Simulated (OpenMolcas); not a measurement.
# C2HF2Si (SMILES [C]#C[SiH](F)F), step by step, part 2 of 2

OpenMolcas 26.06.

## (5) The vertical excitations at CASPT2(5,5)/ANO-S-VDZP (RICD fitting, ipea shift 0.25 Eh, pt2 variant XMS, 6 states averaged) (run 8)

The input, step8.inp:

```
&GATEWAY
BasisSet
C.ANO-S-VDZP....
C1 0.858400 -2.085100 1.052200 angstrom
C2 0.445300 -1.082600 0.512900 angstrom
End of Basis
BasisSet
Si.ANO-S-VDZP....
Si3 -0.183000 0.459200 -0.201300 angstrom
End of Basis
BasisSet
F.ANO-S-VDZP....
F4 -1.479900 0.138200 -1.044000 angstrom
F5 0.904100 1.043400 -1.187100 angstrom
End of Basis
BasisSet
H.ANO-S-VDZP....
H6 -0.502800 1.463000 0.821300 angstrom
End of Basis
RICD
&SEWARD
&RASSCF
FileOrb=$CurrDir/step2.RasOrb
Spin=2
Nactel=5 0 0
Inactive=20
Ras2=5
CIRoot=6 6 1
OrbListing=Few
OrbAppear=Compact
PRWF=0.2
&CASPT2
XMultistate=all
IPEA=0.25
Imaginary=0.2
```

On the command line:

```bash
$ export MOLCAS_MEM=1860
$ pymolcas step8.inp > step8.log
```

The log of the run:

```text
--- Start Module: gateway ---

                                              &GATEWAY

                       available to each process: 1.9 GB of memory, 1 thread

++    Symmetry information:
      ---------------------

                    Character Table for C1

                             E
                    a        1  x, y, xy, Rz, z, xz, Ry, yz, Rx, I
--

++    Basis set information:
      ----------------------

      Basis set label: C.ANO-S...3S2P1D.

      Electronic valence basis set:
      ------------------
      Associated Effective Charge   6.000000 au
      Associated Actual Charge      6.000000 au
      Nuclear Model: Point charge

      Shell  nPrim  nBasis  Cartesian Spherical Contaminant
         s      10       3        X
         p       6       2        X
         d       3       1                 X

      Basis set label: SI.ANO-S...4S3P1D.

      Electronic valence basis set:
      ------------------
      Associated Effective Charge  14.000000 au
      Associated Actual Charge     14.000000 au
      Nuclear Model: Point charge

      Shell  nPrim  nBasis  Cartesian Spherical Contaminant
         s      13       4        X
         p      10       3        X
         d       4       1                 X

      Basis set label: F.ANO-S...3S2P1D.

      Electronic valence basis set:
      ------------------
      Associated Effective Charge   9.000000 au
      Associated Actual Charge      9.000000 au
      Nuclear Model: Point charge

      Shell  nPrim  nBasis  Cartesian Spherical Contaminant
         s      10       3        X
         p       6       2        X
         d       3       1                 X

      Basis set label: H.ANO-S...2S1P.

      Electronic valence basis set:
      ------------------
      Associated Effective Charge   1.000000 au
      Associated Actual Charge      1.000000 au
      Nuclear Model: Point charge

      Shell  nPrim  nBasis  Cartesian Spherical Contaminant
         s       7       2        X
         p       3       1        X
--

++    Molecular structure info:
      -------------------------

                    ************************************************
                    **** Cartesian Coordinates / bohr, angstrom ****
                    ************************************************

     Center  Label                x              y              z                     x              y              z
        1      C1               1.622141      -3.940268       1.988370              0.858400      -2.085100       1.052200
        2      C2               0.841495      -2.045818       0.969241              0.445300      -1.082600       0.512900
        3      SI3             -0.345820       0.867762      -0.380402             -0.183000       0.459200      -0.201300
        4      F4              -2.796606       0.261160      -1.972874             -1.479900       0.138200      -1.044000
        5      F5               1.708501       1.971740      -2.243294              0.904100       1.043400      -1.187100
        6      H6              -0.950154       2.764669       1.552032             -0.502800       1.463000       0.821300

                    ***************************************
                    *    InterNuclear Distances / bohr    *
                    ***************************************

               1 C1            2 C2            3 SI3           4 F4            5 F5            6 H6
    1 C1       0.000000
    2 C2       2.288444        0.000000
    3 SI3      5.709738        3.423478        0.000000
    4 F4       7.271092        5.216700        2.985010        0.000000
    5 F5       7.270920        5.216593        2.984857        4.826510        0.000000
    6 H6       7.194670        5.166279        2.774487        4.701266        4.701243        0.000000

                    *******************************************
                    *    InterNuclear Distances / angstrom    *
                    *******************************************

               1 C1            2 C2            3 SI3           4 F4            5 F5            6 H6
    1 C1       0.000000
    2 C2       1.210992        0.000000
    3 SI3      3.021463        1.811626        0.000000
    4 F4       3.847696        2.760559        1.579599        0.000000
    5 F5       3.847605        2.760502        1.579518        2.554079        0.000000
    6 H6       3.807255        2.733877        1.468195        2.487803        2.487791        0.000000

                    **************************************
                    *    Valence Bond Angles / degree    *
                    **************************************
                          Atom centers                 Phi
                      4 F4       3 SI3      5 F5       107.90
                      4 F4       3 SI3      6 H6       109.37
                      5 F5       3 SI3      6 H6       109.37
--

            Nuclear Potential Energy            202.61222570 au

--- Stop Module: gateway /rc=_RC_ALL_IS_WELL_ ---

--- Start Module: seward ---

                                              &SEWARD

                       available to each process: 1.9 GB of memory, 1 thread

[... 86 lines left out ...]
      weights                                0.167 0.167 0.167 0.167 0.167 0.167
[... 36 lines left out ...]
      Convergence after  4 iterations
[... 10 lines left out ...]
      printout of CI-coefficients larger than  0.20 for root  1
[... 1 line left out ...]
      conf/sym  11111     Coeff  Weight
[... 3 lines left out ...]
      energy=    -564.175385
[... 3 lines left out ...]
      printout of CI-coefficients larger than  0.20 for root  3
[... 1 line left out ...]
      conf/sym  11111     Coeff  Weight
[... 3 lines left out ...]
      energy=    -563.945369
[... 6 lines left out ...]
      printout of CI-coefficients larger than  0.20 for root  5
[... 1 line left out ...]
      conf/sym  11111     Coeff  Weight
[... 7 lines left out ...]
      energy=    -563.935846
[... 5 lines left out ...]
      Natural orbitals and occupation numbers for root  1
[... 5 lines left out ...]
      Natural orbitals and occupation numbers for root  3
[... 5 lines left out ...]
      Natural orbitals and occupation numbers for root  5
[... 6 lines left out ...]
      *                                                    Final results                                                     *
[... 6 lines left out ...]
      RASSCF energy for state  6                   -563.93584611
[... 12 lines left out ...]
::    RASSCF root number  1 Total energy:   -564.21820637
[... 1 line left out ...]
::    RASSCF root number  3 Total energy:   -564.17503295
[... 1 line left out ...]
::    RASSCF root number  5 Total energy:   -563.94439499
[... 62 lines left out ...]
      Von Neumann Entropy (Root   1) =  1.03512
[... 105 lines left out ...]
      Von Neumann Entropy (Root   2) =  0.82754
[... 106 lines left out ...]
      Von Neumann Entropy (Root   3) =  0.82712
[... 106 lines left out ...]
      Von Neumann Entropy (Root   4) =  2.14331
[... 105 lines left out ...]
      Von Neumann Entropy (Root   5) =  2.16681
[... 105 lines left out ...]
      Von Neumann Entropy (Root   6) =  2.15032
[... 106 lines left out ...]
      Natural orbitals for root   1 are written to the RASORB.1 file
[... 1 line left out ...]
      Natural orbitals for root   3 are written to the RASORB.3 file
[... 1 line left out ...]
      Natural orbitals for root   5 are written to the RASORB.5 file
[... 1 line left out ...]
      Spin density orbitals for root   1 are written to the SPDORB.1 file
[... 1 line left out ...]
      Spin density orbitals for root   3 are written to the SPDORB.3 file
[... 1 line left out ...]
      Spin density orbitals for root   5 are written to the SPDORB.5 file
[... 55 lines left out ...]
      Imaginary shift                            0.20
[... 78 lines left out ...]
  FINAL CASPT2 RESULT:
[... 5 lines left out ...]
      Total energy:            -564.8788340099
[... 23 lines left out ...]
 Compute H0 matrices for state    2
[... 26 lines left out ...]
      Reference energy:        -564.1753852547
[... 5 lines left out ...]
      Reference weight:           0.83669
[... 45 lines left out ...]
  FINAL CASPT2 RESULT:
[... 5 lines left out ...]
      Total energy:            -564.8347935976
[... 22 lines left out ...]
 Compute H0 matrices for state    4
[... 27 lines left out ...]
      Reference energy:        -563.9453689356
[... 5 lines left out ...]
      Reference weight:           0.83126
[... 46 lines left out ...]
  FINAL CASPT2 RESULT:
[... 5 lines left out ...]
      Total energy:            -564.6128229700
[... 22 lines left out ...]
 Compute H0 matrices for state    6
[... 26 lines left out ...]
      Reference energy:        -563.9358461129
[... 5 lines left out ...]
      Reference weight:           0.83183
[... 28 lines left out ...]
++ Multi-State CASPT2 section:
********************************************************************************
  MULTI-STATE CASPT2 SECTION
--------------------------------------------------------------------------------

  Output diagonal energies have been shifted. Add    564.00000000000000

  Effective Hamiltonian matrix (Symmetric):

                1               2               3               4               5
   1     -1128.86196230
   2         0.00429699  -1128.83538765
   3        -0.00002637      0.00000630  -1128.83479313
   4         0.00000732     -0.00000199     -0.00027609  -1128.60696438
   5         0.05326816     -0.00988569      0.00006221      0.00000688  -1128.62920417
   6         0.00000458     -0.00000634     -0.00007048     -0.00232097     -0.00000458

                6
   6     -1128.59856372

       Total XMS-CASPT2 energies:
::    XMS-CASPT2 Root  1     Total energy:   -564.87459513
::    XMS-CASPT2 Root  2     Total energy:   -564.83479352
::    XMS-CASPT2 Root  3     Total energy:   -564.83471701
::    XMS-CASPT2 Root  4     Total energy:   -564.61724196
::    XMS-CASPT2 Root  5     Total energy:   -564.60756261
::    XMS-CASPT2 Root  6     Total energy:   -564.59796512

       Eigenvectors:
           -0.96330706     -0.00567740      0.16470702      0.21184628      0.00018262
            0.15992395     -0.02772401      0.98592568     -0.04007816     -0.00004326
           -0.00100030      0.99959869      0.02828099      0.00025338     -0.00125381
            0.00002115      0.00121444      0.00003778     -0.00078784      0.96831303
            0.21555242     -0.00016460      0.00472552      0.97648052      0.00072055
            0.00002316      0.00030953      0.00003218      0.00007676      0.24973538

           -0.00004451
           -0.00001339
            0.00000290
           -0.24973543
           -0.00026850
            0.96831407

       In terms of the input states:
           -0.99953488     -0.00020910      0.00664571     -0.02976269     -0.00000170
            0.00659442     -0.03508233      0.99936080      0.00193038     -0.00000091
            0.00002410      0.99938435      0.03508300      0.00000315      0.00020454
            0.00001970     -0.00020153     -0.00000516     -0.00072421      0.99992846
           -0.02977481      0.00005825     -0.00173224      0.99955486      0.00072361
            0.00001293     -0.00024854      0.00001368      0.00006864      0.01193796

            0.00001484
           -0.00002260
            0.00024548
           -0.01193796
           -0.00007683
            0.99992871

--

  THE ORIGINAL CI ARRAYS ARE NOW MIXED AS LINEAR
  COMBINATIONS, GIVEN BY THE EIGENVECTORS.
  A NEW JOBIPH FILE NAMED 'JOBMIX' IS PREPARED.
********************************************************************************

++ Mixed CI coefficients:
  The CI coefficients for the MIXED state nr.   1
--------------------------------------------------------------------------------
 CI COEFFICIENTS LARGER THAN  5.00E-02
  Occupation of active orbitals, and spin coupling
  of open shells. (u,d: Spin up or down).
  SGUGA info is (Midvert:IsyUp:UpperWalk/LowerWalk)
        Conf  SGUGA info        Occupation    Coefficient         Weight
           1  ( 1:1:   1/   1)   22u00           0.939899       0.883409
           6  ( 2:1:   1/   2)   2udu0           0.156999       0.024649
           9  ( 2:1:   2/   3)   u2d0u          -0.156012       0.024340
[... 4 lines of this table left out ...]
          66  ( 6:1:   1/   1)   uuudd           0.074158       0.005499

  The CI coefficients for the MIXED state nr.   2
--------------------------------------------------------------------------------
 CI COEFFICIENTS LARGER THAN  5.00E-02
  Occupation of active orbitals, and spin coupling
  of open shells. (u,d: Spin up or down).
  SGUGA info is (Midvert:IsyUp:UpperWalk/LowerWalk)
        Conf  SGUGA info        Occupation    Coefficient         Weight
           2  ( 1:1:   1/   2)   2u200           0.964802       0.930843
           4  ( 2:1:   1/   1)   220u0           0.088577       0.007846
          10  ( 2:1:   1/   4)   202u0          -0.098479       0.009698
[... 5 lines of this table left out ...]
          53  ( 4:1:   4/   8)   0u202           0.119219       0.014213

  The CI coefficients for the MIXED state nr.   3
--------------------------------------------------------------------------------
 CI COEFFICIENTS LARGER THAN  5.00E-02
  Occupation of active orbitals, and spin coupling
  of open shells. (u,d: Spin up or down).
  SGUGA info is (Midvert:IsyUp:UpperWalk/LowerWalk)
        Conf  SGUGA info        Occupation    Coefficient         Weight
           3  ( 1:1:   1/   3)   u2200          -0.963853       0.929012
           5  ( 2:1:   2/   1)   2200u           0.088449       0.007823
          12  ( 2:1:   1/   5)   ud2u0           0.060079       0.003609
[... 5 lines of this table left out ...]
          51  ( 4:1:   2/   8)   0u2du          -0.106800       0.011406

  The CI coefficients for the MIXED state nr.   4
--------------------------------------------------------------------------------
 CI COEFFICIENTS LARGER THAN  5.00E-02
  Occupation of active orbitals, and spin coupling
  of open shells. (u,d: Spin up or down).
  SGUGA info is (Midvert:IsyUp:UpperWalk/LowerWalk)
        Conf  SGUGA info        Occupation    Coefficient         Weight
           1  ( 1:1:   1/   1)   22u00          -0.193490       0.037438
           5  ( 2:1:   2/   1)   2200u          -0.050789       0.002580
           6  ( 2:1:   1/   2)   2udu0           0.619368       0.383617
[... 12 lines of this table left out ...]
          72  ( 7:1:   2/   3)   0uud2           0.057809       0.003342

  The CI coefficients for the MIXED state nr.   5
--------------------------------------------------------------------------------
 CI COEFFICIENTS LARGER THAN  5.00E-02
  Occupation of active orbitals, and spin coupling
  of open shells. (u,d: Spin up or down).
  SGUGA info is (Midvert:IsyUp:UpperWalk/LowerWalk)
        Conf  SGUGA info        Occupation    Coefficient         Weight
           4  ( 2:1:   1/   1)   220u0           0.050297       0.002530
           7  ( 2:1:   2/   2)   2ud0u           0.474014       0.224690
           8  ( 2:1:   1/   3)   u2du0           0.505118       0.255144
          17  ( 3:1:   2/   1)   2uu0d          -0.485481       0.235692
          18  ( 3:1:   1/   2)   u2ud0          -0.511252       0.261379
          70  ( 7:1:   2/   2)   u0ud2           0.077073       0.005940
          71  ( 7:1:   1/   3)   0uu2d           0.081195       0.006593

  The CI coefficients for the MIXED state nr.   6
--------------------------------------------------------------------------------
 CI COEFFICIENTS LARGER THAN  5.00E-02
  Occupation of active orbitals, and spin coupling
  of open shells. (u,d: Spin up or down).
  SGUGA info is (Midvert:IsyUp:UpperWalk/LowerWalk)
        Conf  SGUGA info        Occupation    Coefficient         Weight
           4  ( 2:1:   1/   1)   220u0          -0.061599       0.003794
           7  ( 2:1:   2/   2)   2ud0u           0.675560       0.456382
           8  ( 2:1:   1/   3)   u2du0          -0.645841       0.417110
[... 5 lines of this table left out ...]
          71  ( 7:1:   1/   3)   0uu2d          -0.070849       0.005020

--

--- Stop Module: caspt2 /rc=_RC_ALL_IS_WELL_ ---
--- Module caspt2 spent 8 seconds ---

.##################.
.# Happy landing! #.
.##################.

    Timing: Wall=15.22 User=13.38 System=1.72
```

Run time: 16 s. Hardware: 1 thread of Intel Xeon Platinum 8259CL at 2.50GHz (Skylake/Cascade Lake), shared host; peak memory 0.084 GiB.

The roots found:

| excited state | energy (eV) |
| --- | --- |
| 1 | 1.083 |
| 2 | 1.085 |
| 3 | 7.003 |
| 4 | 7.266 |
| 5 | 7.527 |

## (6) All runs side by side

| run | level | task | scramble | partner | energy (Eh) | dipole moment (D) of the reference | wall time |
| --- | --- | --- | --- | --- | --- | --- | --- |
| 1 | UHF/ANO-S-VDZP (RICD fitting, scramble 0.25) | energy | 0.25 | base | -564.169391 | 2.13 | 8.1 s |
| 2 | CASSCF(5,5)/ANO-S-VDZP (RICD fitting, 6 states averaged) | excited | – | base | -564.218206 | 1.99 | 9.3 s |
| 3 | SC-NEVPT2(5,5)/ANO-S-VDZP (RICD fitting, pt2 variant QD-SC-NEVPT2, 6 states averaged) | excited | – | base | -564.863694 | 1.99 | 14 s |
| 4 | MC-PDFT[ftPBE](5,5)/ANO-S-VDZP (RICD fitting, 6 states averaged) | excited | – | base | -565.676500 | – | 28 s |
| 5 | RASPT2(5,7)/ANO-S-VDZP (RICD fitting, ipea shift 0.25 Eh, pt2 variant SS, 6 states averaged) | excited | – | base | -564.865334 | 1.93 | 45 s |
| 6 | CASSCF(5,5)/ANO-S-VDZP (RICD fitting) | optimise | – | base | -564.234153 | 2.43 | 86 s |
| 7 | SC-NEVPT2(5,5)/ANO-S-VDZP (RICD fitting, pt2 variant QD-SC-NEVPT2, 6 states averaged) | excited | – | rattled | -564.807974 | 4.61 | 14 s |
| 8 | CASPT2(5,5)/ANO-S-VDZP (RICD fitting, ipea shift 0.25 Eh, pt2 variant XMS, 6 states averaged) | excited | – | base | -564.874595 | 1.99 | 16 s |

## (7) What came out

What follows sums up all 2 parts.

| quantity | value |
| --- | --- |
| run 8, CASPT2(5,5)/ANO-S-VDZP: energy of the lowest of 6 roots | -564.87460 Eh |
| run 8, CASPT2(5,5)/ANO-S-VDZP: dipole moment (CASSCF density) | 1.99 D |
| run 8, CASPT2(5,5)/ANO-S-VDZP: lowest excitation energy within this active space | 1.08 eV |
| energy change with the atoms displaced | 1.516 eV |

In words: With the atoms displaced the energy rises by 1.52 eV (146 kJ/mol). The first shape isn't relaxed at this level, so the change isn't measured from a minimum. Spin contamination of the reference: run 1 ⟨S²⟩ = 1.18. All runs together took 3.7 min, the longest 86 s.
